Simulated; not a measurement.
# RbEuO2 (NaFeO2 type): one cell, several starts and searches, part 2 of 2

Task: run RbEuO2 (NaFeO2 type) at one cell with other searches of states, and compare the ends. Cell and atoms stay fixed. The cell was built by placing the elements on the sites of a structure type; the runs don't test whether it is the stable form.

DFT LDA+U (U_eff = 5 eV on Eu f, around-mean-field double counting), plane waves, PAW, no spin–orbit coupling unless a run says so. Earlier steps stand in the parts before.

**3. From atoms, default search**

Contents of input.yaml:

```yaml
crystal:
  lattice:
    - [1.78839633, 1.0325311, 6.49256113]
    - [-1.78839633, 1.0325311, 6.49256113]
    - [0.0, -2.06506221, 6.49256113]
  atoms:
    - { symbol: Rb, position: [0.5, 0.5, 0.5] }
    - { symbol: Eu, position: [0.0, 0.0, 0.0], spin: 6.0, spin_axis: [0.0, 0.0, 1.0] }
    - { symbol: O, position: [0.2667, 0.2667, 0.2667] }
    - { symbol: O, position: [0.7333, 0.7333, 0.7333] }
basis:
  ecutwfc: 420
  ecutrho_ratio: 4
kpoints:
  mp_grid: { grid: [6, 6, 6] }
hamiltonian:
  xc: lda
  hubbard: { sites: [{ site: 1, l: f, u_eff: 5.0 }], double_counting: amf }
scf:
  occupations: { method: gaussian, width: 0.05 }
output:
  forces: true
  stress: true
  eigenvalues: true
  populations: true
  hubbard: { sites: [{ site: 1, l: f }] }
  write_density: true
  write_potential: true
  elf: true
  volumetric_format: npy
magnetization:
  noncollinear: true
  spin_orbit: true
```

This run includes spin–orbit coupling.

Command:

```
$ dft run input.yaml --threads 4 --pin off --max-ram 6144MiB --backend cpu --events-out ev --progress --plain --runs-dir out
```

Output:

```text
Warning: output.stress: scf.convergence.dr2_threshold = 1e-7 eV (the SCF's general default) is looser than the 4e-10 eV advised for a printed stress (1e-10 eV for each atom of the cell: 4). What an SCF threshold leaves in a stress goes as its square root, and in the free energy as the threshold itself, and one threshold admits the most on a small cell: of the crystals measured, under no hybrid functional and no lock of the moments, on runs that ended without the residual-converged pass, on stresses that held no estimate of that error, the worst erred by over 100 MPa in a component at 1e-7 eV an atom and by under 5 at 1e-10. Set scf.convergence.dr2_threshold to 4e-10 eV or tighter. The threshold is an SCF's pass mark: one that does not reach it within its budget of iterations ends unconverged, or closes short of it on a stop that the run arms, and scf.convergence.dr2_threshold's page says what that costs each kind of run
Warning: RAYON_NUM_THREADS=4 ignored (pool sized by the plan → 4); use --threads N
basis.fft_grid_basis auto: the FFT boxes are laid along the combinations [[1, -1, 0], [0, 1, 0], [0, -1, 1]] of the cell's own vectors, 3.577, 6.813 and 3.577 Å long. The dense box has 24×48×24 points. Along the cell's own vectors, as sized, it would have 48×48×48, 4.00 times as many. Of the 6 symmetry operations that the crystal satisfies within crystal.symmetry.tolerance (time reversal apart; of a slab, those that keep its plane) the dense box along the cell's own vectors carries 6, and the one as laid loses 4 of those. basis.fft_grid_basis: typed keeps the cell's own vectors: state it where this run's energies or levels are differenced outside the engine with another run's, or held beside a run that keeps those vectors. Those combinations have planes normal to reciprocal vector 3, as the cell's own vectors have. Each planar average written beside output.write_density, output.write_potential has a row for each plane of the box: 24. The volumetric files lie along those combinations, not along the cell's own vectors: a cube or XSF file states them, and fields.json those of NumPy files.
Rb: projections on atomic orbitals take those of the free atom [Ar 3d10] 4s2 4p6 5s1, of charge +0.00 (hamiltonian.pseudopotentials.projection_atoms); the dataset's partial waves leave at most 8.4e-9 of an orbital's norm unspanned inside its sphere
Eu: projections on atomic orbitals take those of the free atom [Kr 4d10] 4f7 5s2 5p6 5d0 6s2, of charge +0.00 (hamiltonian.pseudopotentials.projection_atoms); the dataset's partial waves leave at most 9.9e-4 of an orbital's norm unspanned inside its sphere
O: projections on atomic orbitals take those of the free atom [He] 2s2 2p4, of charge +0.00 (hamiltonian.pseudopotentials.projection_atoms); the dataset's partial waves leave at most 1.5e-11 of an orbital's norm unspanned inside its sphere
band count auto-derived: 52, from the close of a first SCF at 46 (N_el = 38.0; filled up to band 38; 46 by the electrons, moments and atoms)
[... 8 set-up lines as earlier in the session ...]
Crystal: 4 atoms, lattice volume = 71.934 Å³
Basis set: ecut = 420 eV, 1401 PW (Γ), FFT grids on a1−a2, a2, −a2+a3
Bands: 46, of which v1, the nominal top of the filled ones, is band 38 counted from 1 (37 counted from 0)
[... 1 set-up line as earlier in the session ...]
Magnetic group: BNS 166.101 (UNI 1331), of the structure as read, at distance tolerance 4.2e-5 Å
k-points: 32 of 216 (time reversal used)
Projection manifold: j_resolved (fully-relativistic pseudo-atomic orbitals)
[... 7 set-up lines as earlier in the session ...]
PAW one-centre angular grid: Rb, 110 points (default); XC on 64 Gauss nodes
PAW one-centre angular grid: Eu, 590 points (default); XC on 64 Gauss nodes
PAW one-centre angular grid: O, 110 points (default); XC on 64 Gauss nodes
Initial density: superposition of atomic densities (chi_scale 0.1, normalization cell, long waves kept (reshape's long-wave potential 0.26 eV rms))
Starting moments: Σ|m| = 6 μB on 1 of 4 sites
Initial wavefunctions: pseudopotential atomic-orbital guess
Functional: x = slater, c = lda
SCF iter   1: F=—  HF=-12860.835244 eV  |F-HF|=—  |Δ(HF+E_count)|=         —  Δρ=3.24e-1  dr2=1.11e1  dr2_m=1.73e1  ethr=3.10e-3  |M|=5.75e0 ∫|m|=5.99e0 μB  |m|>n=0.0e0 m-floor=0.0e0 τ_xc=4.4e-26  β_m=1.00  ⟨swp⟩=9.4  Hψ=9009  notcnv=0  defer=3
preconditioner: auto → Kerker (q_TF=auto, 2.453 Å⁻¹)  [metal: Δε(μ)=0.050 eV  Ē_g=11.157 eV  σ=0.050 eV  W_gap=0.47  n_scr=22 (ndim 8)  ℏωp=25.5 eV  f_vac=0.000  D(μ)=4.17/eV (n_scr^D=36)]
spin=Noncollinear: Kerker preconditioning applied to the charge; magnetization (m_x, m_y, m_z) channels mix plain (no charge-response kernel on spin).
SCF iter   2: F=—  HF=-12855.803011 eV  |F-HF|=—  |Δ(HF+E_count)|=    5.03e0  Δρ=4.56e-2  dr2=4.29e0  dr2_m=3.07e-1  ethr=3.10e-3  |M|=5.73e0 ∫|m|=5.90e0 μB  |m|>n=1.4e-3 m-floor=0.0e0 τ_xc=5.3e-20  β_m=1.00  ⟨swp⟩=4.1  Hψ=4652  notcnv=0  defer=65
preconditioner: auto → Resta (q_TF=auto, 2.453 Å⁻¹)  ε∞=7.1  [insulator: Δε(μ)=0.317 eV  Ē_g=10.362 eV  σ=0.050 eV  W_gap=1.00  n_scr=22 (ndim 8)  ℏωp=25.5 eV  f_vac=0.000  D(μ)=0.00/eV (n_scr^D=0)  ε∞_Penn≈7.1]
spin=Noncollinear: Resta preconditioning applied to the charge; magnetization (m_x, m_y, m_z) channels mix plain (no charge-response kernel on spin).
SCF iter   3: F=—  HF=-12858.156163 eV  |F-HF|=—  |Δ(HF+E_count)|=    2.35e0  Δρ=2.44e-2  dr2=1.95e0  dr2_m=7.97e-2  ethr=3.10e-3  |M|=5.59e0 ∫|m|=5.71e0 μB  |m|>n=7.6e-4 m-floor=0.0e0 τ_xc=2.2e-19  β_m=0.30  ⟨swp⟩=3.8  Hψ=3219  notcnv=0  defer=82
SCF iter   4: F=—  HF=-12860.825569 eV  |F-HF|=—  |Δ(HF+E_count)|=    2.67e0  Δρ=3.92e-2  dr2=2.95e-1  dr2_m=3.10e-1  ethr=3.10e-3  |M|=5.36e0 ∫|m|=5.48e0 μB  |m|>n=3.6e-5 m-floor=0.0e0 τ_xc=4.2e-19  β_m=0.30  ⟨swp⟩=3.8  Hψ=3337  notcnv=0  defer=98
SCF iter   5: F=—  HF=-12861.976633 eV  |F-HF|=—  |Δ(HF+E_count)|=    1.15e0  Δρ=4.65e-2  dr2=1.33e-1  dr2_m=4.04e-1  ethr=7.77e-4  |M|=5.21e0 ∫|m|=5.30e0 μB  |m|>n=0.0e0 m-floor=0.0e0 τ_xc=7.1e-19  β_m=0.30  ⟨swp⟩=3.2  Hψ=2903  notcnv=0  defer=100
SCF iter   6: F=—  HF=-12862.577968 eV  |F-HF|=—  |Δ(HF+E_count)|=   6.01e-1  Δρ=4.07e-2  dr2=3.14e-2  dr2_m=2.98e-1  ethr=3.50e-4  |M|=5.14e0 ∫|m|=5.20e0 μB  |m|>n=0.0e0 m-floor=0.0e0 τ_xc=8.9e-19  β_m=0.30  ⟨swp⟩=4.3  Hψ=3389  notcnv=0  defer=115
SCF iter   7: F=—  HF=-12862.901781 eV  |F-HF|=—  |Δ(HF+E_count)|=   3.24e-1  Δρ=4.81e-2  dr2=7.36e-3  dr2_m=4.09e-1  ethr=8.27e-5  |M|=4.96e0 ∫|m|=5.03e0 μB  |m|>n=0.0e0 m-floor=0.0e0 τ_xc=1.0e-18  β_m=0.30  ⟨swp⟩=4.0  Hψ=2928  notcnv=0  defer=115
SCF iter   8: F=—  HF=-12863.136292 eV  |F-HF|=—  |Δ(HF+E_count)|=   2.35e-1  Δρ=5.02e-2  dr2=2.22e-3  dr2_m=4.38e-1  ethr=1.94e-5  |M|=4.81e0 ∫|m|=4.88e0 μB  |m|>n=0.0e0 m-floor=0.0e0 τ_xc=1.1e-18  β_m=0.30  ⟨swp⟩=3.0  Hψ=3050  notcnv=0  defer=105
SCF iter   9: F=—  HF=-12863.306481 eV  |F-HF|=—  |Δ(HF+E_count)|=   1.70e-1  Δρ=5.06e-2  dr2=1.31e-3  dr2_m=4.40e-1  ethr=5.84e-6  |M|=4.67e0 ∫|m|=4.75e0 μB  |m|>n=0.0e0 m-floor=0.0e0 τ_xc=1.2e-18  β_m=0.30  ⟨swp⟩=2.9  Hψ=2958  notcnv=0  defer=102
SCF iter  10: F=—  HF=-12863.435584 eV  |F-HF|=—  |Δ(HF+E_count)|=   1.29e-1  Δρ=5.03e-2  dr2=1.44e-3  dr2_m=4.31e-1  ethr=3.44e-6  |M|=4.54e0 ∫|m|=4.61e0 μB  |m|>n=0.0e0 m-floor=0.0e0 τ_xc=1.4e-18  β_m=0.30  ⟨swp⟩=3.2  Hψ=3023  notcnv=0  defer=101
[... 11 lines left out ...]
spin-set hold released at iteration 20 (site moments' squared step at or under half its running peak, from the soft ceiling on): the magnetisation degrees of freedom join the quasi-Newton model from the next iteration; the mixer history was flushed
[... 74 lines left out ...]
SCF iter  95: F=-12864.538284 eV  HF=-12864.538284 eV  |F-HF|=3.42e-10  |Δ(HF+E_count)|=   7.20e-7  Δρ=1.01e-5  dr2=4.96e-8  dr2_m=2.28e-9  ethr=1.13e-11  |M|=3.60e-2 ∫|m|=5.65e-1 μB  |m|>n=0.0e0 m-floor=0.0e0 τ_xc=9.8e-19  ⟨swp⟩=6.4  Hψ=6559  notcnv=0
SCF 1, on 46 bands, converged in 95 iterations: F = -12864.538284 eV; the run's SCF on all bands comes behind
The result of the SCF on 46 bands, without a stress, told ahead of the SCF on all bands, whose result is the run's:
SCF converged after 95 iterations
Magnetization: |M| = 0.0360 μB,  M = (-0.0000, +0.0000, -0.0360) μB
Absolute magnetization: 2.3092 μB (∫|m|, with the PAW one-centre terms)
  site 0: m = (-0.0000, +0.0000, -0.0001) μB, |m| = 0.0001 μB  (R = 1.17 Å)
  site 1: m = (-0.0000, +0.0000, -0.0387) μB, |m| = 0.0387 μB  (R = 1.01 Å)
  site 2: m = (+0.0000, -0.0000, +0.0011) μB, |m| = 0.0011 μB  (R = 1.01 Å)
  site 3: m = (-0.0000, -0.0000, +0.0011) μB, |m| = 0.0011 μB  (R = 1.01 Å)
Free energy (F): -12864.538284 eV
Harris-Foulkes:  -12864.538284 eV  (|F-HF|=3.42e-10)
Internal energy: -12864.538284 eV  (E = F + TS)
E sigma→0 (E₀):  -12864.538284 eV
Fermi energy:    9.430231 eV
--- Per-component energies (eV) ---
  E_band       = -80.584303
  E_kinetic    = 911.368716
  E_local      = -3271.695372  (includes V_loc(G=0)·N_el)
  E_nonlocal   = 708.978594
  E_hartree    = 1213.576781
  E_xc         = -461.190538
  E_vxc        = -539.881404  (∫ρ·V_xc dr)
  E_hubbard    = -8.182907  (on-site DFT+U / exact-exchange correction)
  E_vhub       = -16.365780  (the Hubbard potential's part of the band-sum identity)
  E_paw        = -8986.036756  (= ΣΔE_a)
  E_vpaw       = -300.157489  (= ΣTr[D̂ρ^β])
  E_aug_tail   = 0.004923  (compensation charges beyond the density's cutoff)
  E_ewald      = -2972.963229
  E_core_change = 1.601504  (= ΣΔE_core)
  E_smearing   = -0.000000  (= −TS)
  E_closure    = 0.000000  (closes the sum)
  Σ components = -12864.538284   (vs F -12864.538284, Δ=0.00e0)
DFT+U double counting: amf (around mean field; hamiltonian.hubbard.double_counting)
--- Hubbard shell moments (per corrected site; Tr N, ν in electrons; μ in μ_B) ---
  shell 0: Tr N=6.1386  μ_S=(-0.0000, +0.0000, -0.0403)  μ_L=(+0.0000, +0.0000, -0.0805)  μ=(+0.0000, +0.0000, -0.1209)  ν=1.4703 (axis n/a)
--- Forces (eV/Å), atoms counted from 1 ---
  atom   1  Rb     0.00000000     0.00000000    -0.00000000
  atom   2  Eu     0.00000000     0.00000000    -0.00000000
  atom   3  O      0.00000000    -0.00000000     1.74706413
  atom   4  O     -0.00000000     0.00000000    -1.74706413
  max |Σ_I F_I| component: 4.44e-16 eV/Å
--- Band table (eV; the first three rows and the last of 32) ---
  k-point 0: bands = ["-31.6699", "-31.6536", "-16.8787", "-16.8786", "-13.1468", "-13.1459", "-9.6945", "-9.6459", "-8.8237", "-8.8131", "-7.1120", "-7.1107", "-6.1074", "-6.0881", "-1.1585", "-1.1563", "-0.3081", "-0.3079", "-0.0276", "-0.0263", "4.7123", "4.8459", "4.8528", "4.9704", "5.0280", "5.0346", "5.5741", "5.5754", "6.3563", "6.3623", "6.3632", "6.3645", "7.5842", "7.6110", "7.7931", "7.8786", "8.0279", "8.2066", "10.8644", "10.8910", "11.0194", "11.0753", "11.1245", "11.1479", "11.1534", "11.1969"]
[... 3 lines left out ...]
Of that result alone: at 9 of the mixer's solves, the last at iteration 62, it left a direction of its history that read negative out of its fit and stepped the other way along it
Bands: 52, of which v1, the nominal top of the filled ones, is band 38 counted from 1 (37 counted from 0)
Projection manifold: j_resolved (fully-relativistic pseudo-atomic orbitals)
Initial density: handed on by an earlier stage of this run
Starting moments: Σ|m| = 6 μB on 1 of 4 sites; this step starts from the density that it was given
iter 1 solved again at ethr=1.83e-7 eV; its pass at ethr=3.10e-3 eV (dr2=6.94e-5 eV) is discarded
SCF iter   1: F=—  HF=-12864.538284 eV  |F-HF|=—  |Δ(HF+E_count)|=         —  Δρ=9.40e-6  dr2=4.21e-8  dr2_m=2.28e-9  ethr=1.83e-7  |M|=3.60e-2 ∫|m|=5.65e-1 μB  |m|>n=0.0e0 m-floor=0.0e0 τ_xc=9.6e-19  β_m=0.30  ⟨swp⟩=3.5  Hψ=13980  notcnv=0
eigensolver tolerance schedule: the retry pair's looser diagonalisation over-reported the residual by 1646.44 of it (diagonalisation noise at 0.11 of the residual, at the tolerance the schedule requests for it); recorded, not acted on — ethr = c·dr2/N_el stays at c = 1.0e-1
preconditioner: auto → Resta (q_TF=auto, 2.453 Å⁻¹)  ε∞=5.4  [insulator: Δε(μ)=2.450 eV  Ē_g=12.512 eV  σ=0.050 eV  W_gap=1.00  n_scr=22 (ndim 8)  ℏωp=26.3 eV  f_vac=0.019  D(μ)=0.00/eV (n_scr^D=0)  ε∞_Penn≈5.4]
spin=Noncollinear: Resta preconditioning applied to the charge; magnetization (m_x, m_y, m_z) channels mix plain (no charge-response kernel on spin).
SCF iter   2: F=—  HF=-12864.538284 eV  |F-HF|=—  |Δ(HF+E_count)|=   3.86e-8  Δρ=3.98e-6  dr2=6.77e-9  dr2_m=2.15e-9  ethr=1.11e-10  |M|=3.60e-2 ∫|m|=5.65e-1 μB  |m|>n=0.0e0 m-floor=0.0e0 τ_xc=9.7e-19  β_m=0.65  ⟨swp⟩=12.4  Hψ=13980  notcnv=0
SCF iter   3: F=—  HF=-12864.538284 eV  |F-HF|=—  |Δ(HF+E_count)|=   9.03e-8  Δρ=2.27e-6  dr2=4.00e-10  dr2_m=1.82e-9  ethr=1.78e-11  |M|=3.60e-2 ∫|m|=5.65e-1 μB  |m|>n=0.0e0 m-floor=0.0e0 τ_xc=9.7e-19  β_m=0.82  ⟨swp⟩=9.0  Hψ=9771  notcnv=0
SCF iter   4: F=—  HF=-12864.538284 eV  |F-HF|=—  |Δ(HF+E_count)|=   2.58e-7  Δρ=3.70e-6  dr2=9.71e-9  dr2_m=1.14e-9  ethr=1.05e-12  |M|=3.61e-2 ∫|m|=5.65e-1 μB  |m|>n=0.0e0 m-floor=0.0e0 τ_xc=9.8e-19  β_m=0.91  ⟨swp⟩=9.6  Hψ=10492  notcnv=0
SCF iter   5: F=—  HF=-12864.538285 eV  |F-HF|=—  |Δ(HF+E_count)|=   2.16e-7  Δρ=5.16e-6  dr2=1.77e-8  dr2_m=6.61e-10  ethr=1.05e-12  |M|=3.61e-2 ∫|m|=5.65e-1 μB  |m|>n=0.0e0 m-floor=0.0e0 τ_xc=9.8e-19  β_m=0.90  ⟨swp⟩=10.9  Hψ=11529  notcnv=0
SCF iter   6: F=—  HF=-12864.538285 eV  |F-HF|=—  |Δ(HF+E_count)|=   9.37e-8  Δρ=1.65e-6  dr2=4.48e-10  dr2_m=7.99e-10  ethr=1.05e-12  |M|=3.61e-2 ∫|m|=5.65e-1 μB  |m|>n=0.0e0 m-floor=0.0e0 τ_xc=9.7e-19  β_m=0.95  ⟨swp⟩=10.8  Hψ=11531  notcnv=0
SCF iter   7: F=—  HF=-12864.538285 eV  |F-HF|=—  |Δ(HF+E_count)|=   1.44e-8  Δρ=1.39e-6  dr2=1.41e-10  dr2_m=6.18e-10  ethr=1.05e-12  |M|=3.61e-2 ∫|m|=5.65e-1 μB  |m|>n=0.0e0 m-floor=0.0e0 τ_xc=9.7e-19  β_m=0.97  ⟨swp⟩=7.9  Hψ=9021  notcnv=0
SCF iter   8: F=-12864.538285 eV  HF=-12864.538285 eV  |F-HF|=2.00e-9  |Δ(HF+E_count)|=   7.40e-8  Δρ=1.29e-6  dr2=7.21e-10  dr2_m=2.09e-10  ethr=1.00e-12  |M|=3.62e-2 ∫|m|=5.65e-1 μB  |m|>n=0.0e0 m-floor=0.0e0 τ_xc=9.7e-19  ⟨swp⟩=8.8  Hψ=9985  notcnv=0
at 9 of the mixer's solves, all of them in the SCFs whose states led to this one, it left a direction of its history that read negative out of its fit and stepped the other way along it
SCF 2 converged in 8 iterations: F = -12864.538285 eV  dr2 = 7.21e-10
SCF converged after 103 iterations (95 of them on 46 bands)
Magnetization: |M| = 0.0362 μB,  M = (-0.0000, +0.0000, -0.0362) μB
Absolute magnetization: 2.3092 μB (∫|m|, with the PAW one-centre terms)
  site 0: m = (+0.0000, +0.0000, -0.0001) μB, |m| = 0.0001 μB  (R = 1.17 Å)
  site 1: m = (+0.0000, +0.0000, -0.0389) μB, |m| = 0.0389 μB  (R = 1.01 Å)
  site 2: m = (+0.0000, -0.0000, +0.0011) μB, |m| = 0.0011 μB  (R = 1.01 Å)
  site 3: m = (-0.0000, -0.0000, +0.0011) μB, |m| = 0.0011 μB  (R = 1.01 Å)
Free energy (F): -12864.538285 eV
Harris-Foulkes:  -12864.538285 eV  (|F-HF|=2.00e-9)
Internal energy: -12864.538285 eV  (E = F + TS)
E sigma→0 (E₀):  -12864.538285 eV
Fermi energy:    9.430085 eV
--- Per-component energies (eV) ---
  E_band       = -80.588501
  E_kinetic    = 911.370527
  E_local      = -3271.706267  (includes V_loc(G=0)·N_el)
  E_nonlocal   = 708.981440
  E_hartree    = 1213.584201
  E_xc         = -461.190599
  E_vxc        = -539.881475  (∫ρ·V_xc dr)
  E_hubbard    = -8.182878  (on-site DFT+U / exact-exchange correction)
  E_vhub       = -16.365771  (the Hubbard potential's part of the band-sum identity)
  E_paw        = -8986.037907  (= ΣΔE_a)
  E_vpaw       = -300.158942  (= ΣTr[D̂ρ^β])
  E_aug_tail   = 0.004923  (compensation charges beyond the density's cutoff)
  E_ewald      = -2972.963229
  E_core_change = 1.601504  (= ΣΔE_core)
  E_smearing   = -0.000000  (= −TS)
  E_closure    = 0.000000  (closes the sum)
  Σ components = -12864.538285   (vs F -12864.538285, Δ=0.00e0)
DFT+U double counting: amf (around mean field; hamiltonian.hubbard.double_counting)
--- Hubbard shell moments (per corrected site; Tr N, ν in electrons; μ in μ_B) ---
  shell 0: Tr N=6.1386  μ_S=(+0.0000, +0.0000, -0.0406)  μ_L=(+0.0000, +0.0000, -0.0808)  μ=(+0.0000, +0.0000, -0.1214)  ν=1.4701 (axis n/a)
--- Forces (eV/Å), atoms counted from 1 ---
  atom   1  Rb     0.00000000     0.00000000    -0.00000000
  atom   2  Eu     0.00000000     0.00000000    -0.00000000
  atom   3  O      0.00000000    -0.00000000     1.74713920
  atom   4  O     -0.00000000     0.00000000    -1.74713920
  max |Σ_I F_I| component: 2.22e-16 eV/Å
--- Stress (GPa, compression-positive) ---
       -8.624930       0.000000      -0.000000
        0.000000      -8.624930       0.000000
       -0.000000       0.000000      -9.194284
  P = ⅓ Tr σ = -8.8147 GPa (-88.147 kbar)
--- Band table (eV; the first three rows and the last of 32) ---
  k-point 0: bands = ["-31.6701", "-31.6537", "-16.8787", "-16.8786", "-13.1469", "-13.1459", "-9.6945", "-9.6461", "-8.8237", "-8.8133", "-7.1121", "-7.1108", "-6.1075", "-6.0882", "-1.1585", "-1.1562", "-0.3081", "-0.3079", "-0.0276", "-0.0263", "4.7121", "4.8458", "4.8522", "4.9701", "5.0280", "5.0341", "5.5740", "5.5754", "6.3562", "6.3622", "6.3631", "6.3644", "7.5841", "7.6110", "7.7930", "7.8788", "8.0274", "8.2065", "10.8641", "10.8907", "11.0189", "11.0753", "11.1242", "11.1479", "11.1530", "11.1967", "11.8189", "11.8192", "13.3969", "13.4213", "13.4775", "13.4890"]
[... 3 lines left out ...]
Occupation matrices written to <dir>
--- Löwdin populations: 4 sites ---
  site symbol       q [e]
     0     Rb      8.0961
     1     Eu     16.2767
     2      O      6.7235
     3      O      6.7235
  spilling = 0.004741 (of n_electrons = 38.000000)
--- Occupation matrices: 1 shell (run DFT+U table (all-electron-ortho-atomic); ε = 4.12e-3) ---
  Eu1 f_4F: site group D3d (-3m)
  Eu1 f_4F spinor Tr n = 6.1386  λ = 0.005 0.010 0.011 0.015 0.023 0.025 0.033 0.036 0.996 0.996 0.997 0.997 0.997 0.997  [y(3x2-y2) 0.37 (A2u 0.68) E1/2u(1.00) | 2× x(x2-3y2) 0.28 (T2u 0.88) E1/2u(0.50) | x(x2-3y2) 0.27 (T2u 0.70) E1/2u(1.00) | 2× z(x2-y2) 0.33 (T1u 0.78) E1/2u(0.50) | 2× y(3x2-y2) 0.34 (T1u 0.88) E1/2u(1.00) | 6× xz2 0.15 (T2u 0.45) E1/2u(0.67)]
  Tr n, λ and their labels are of the run-group-symmetrised matrices; stabiliser: 12 of 24 elements of G0×{1,Θ} (closed), max defect 3.6e-15 at τ = 8.7e-4
```

Wall time 3.5 min (4 threads of Arm Neoverse V1, shared host); peak memory 0.93 GiB.

It ends with a gap on the mesh of 2.45 eV, pressure -8.8 GPa, no moment over 0.05 μB in any sphere, largest force component 1.75 eV/Å, 6 symmetry operations imposed.

The shells' filling, with natural orbitals sorted by occupation:

| shell | channel | electrons | over 0.8 | 0.2 to 0.8 | under 0.2 |
| --- | --- | --- | --- | --- | --- |
| Eu 4f (atom 2) | both spins | 6.14 | 6 | 0 | 8 |

Axes a, b and c in the maps are those of this run's conventional cell (a, b, c = 3.577, 3.577, 19.478 Å).

Density in a lattice plane of the grid's cell (edges 3.58 and 19.48 Å, at 0.000 of the third edge), which holds Rb and Eu and O.

Ten even steps from ' ' (0.02 e/Å³) to '@' (13.83 e/Å³):
```
            
            
            
            
--          
..          
            
            
            
  ..      ..
            
            
            
..          
--          
            
            
            
            
@@--      --
```
Columns run along the first of these edges and rows up along the second, over one cell in 6 and 20 even steps from the bottom left corner. Atoms in the plane (fractional): Rb at (1.00, 0.50), Eu at (0.00, 0.00), O at (0.00, 0.27), O at (1.00, 0.73).

ELF in the same plane.

Ten even steps from ' ' (0.00) to '@' (0.83):
```
##--::**::--
    ......  
    **%%**  
--  ::**::  
##@@--  --@@
@@##..::..##
..  ..--..  
    ==++==  
@@**  ..  **
  @@##  ##@@
@@**  ..  **
    ==++==  
..  ..--..  
@@##..::..##
##@@--  --@@
--  ::**::  
    **%%**  
    ......  
##--::**::--
  @@::  ::@@
```
Columns run along the first of these edges and rows up along the second, over one cell in 6 and 20 even steps from the bottom left corner. Atoms in the plane (fractional): Rb at (1.00, 0.50), Eu at (0.00, 0.00), O at (0.00, 0.27), O at (1.00, 0.73).

Both are smooth fields of the valence electrons: close to the nuclei they are not physical.

Maxima of ELF outside the ion cores: 0.84 in the shell around O, 0.6 Å from O.

The z part of the spin density in a lattice plane of the grid's cell (edges 3.58 and 19.48 Å, at 0.000 of the third edge), which holds Rb and Eu and O.

Ten even steps from '0' (-0.11 e/Å³) to '9' (0.01 e/Å³):
```
899999
999999
999999
999999
999999
999999
998989
999999
999999
999999
999999
999999
998989
999999
999999
999999
999999
999999
899999
008980
```
Columns run along the first of these edges and rows up along the second, over one cell in 6 and 20 even steps from the bottom left corner. Atoms in the plane (fractional): Rb at (1.00, 0.50), Eu at (0.00, 0.00), O at (0.00, 0.27), O at (1.00, 0.73).

**4. The states in order of energy**

This closing draws on all 2 parts.

Energies count from the lowest free state with spin–orbit coupling and have the smearing extrapolated to zero.

| start | energy (meV/atom) | gap (eV) | pressure (GPa) | largest moment (μB) | SCF cycles | time |
| --- | --- | --- | --- | --- | --- | --- |
| random orbitals: single harmonics, first filling | 0.0 | 2.45 | -8.8 | 0.04 | 79 | 3.3 min |
| from atoms, default search | 0.0 | 2.45 | -8.8 | 0.04 | 103 | 3.5 min |

The 2 free runs with spin–orbit coupling end within about 1 meV/atom of each other. The run with the program's default settings reaches the lowest one found. Around-mean-field double counting penalises high spin, so low-spin or metallic winners can come from that choice. Forces are 1.7 eV/Å or more in the runs compared: the fixed geometry is far from relaxed. The lowest state found need not be the ground state, and the geometry wasn't relaxed for any of them.
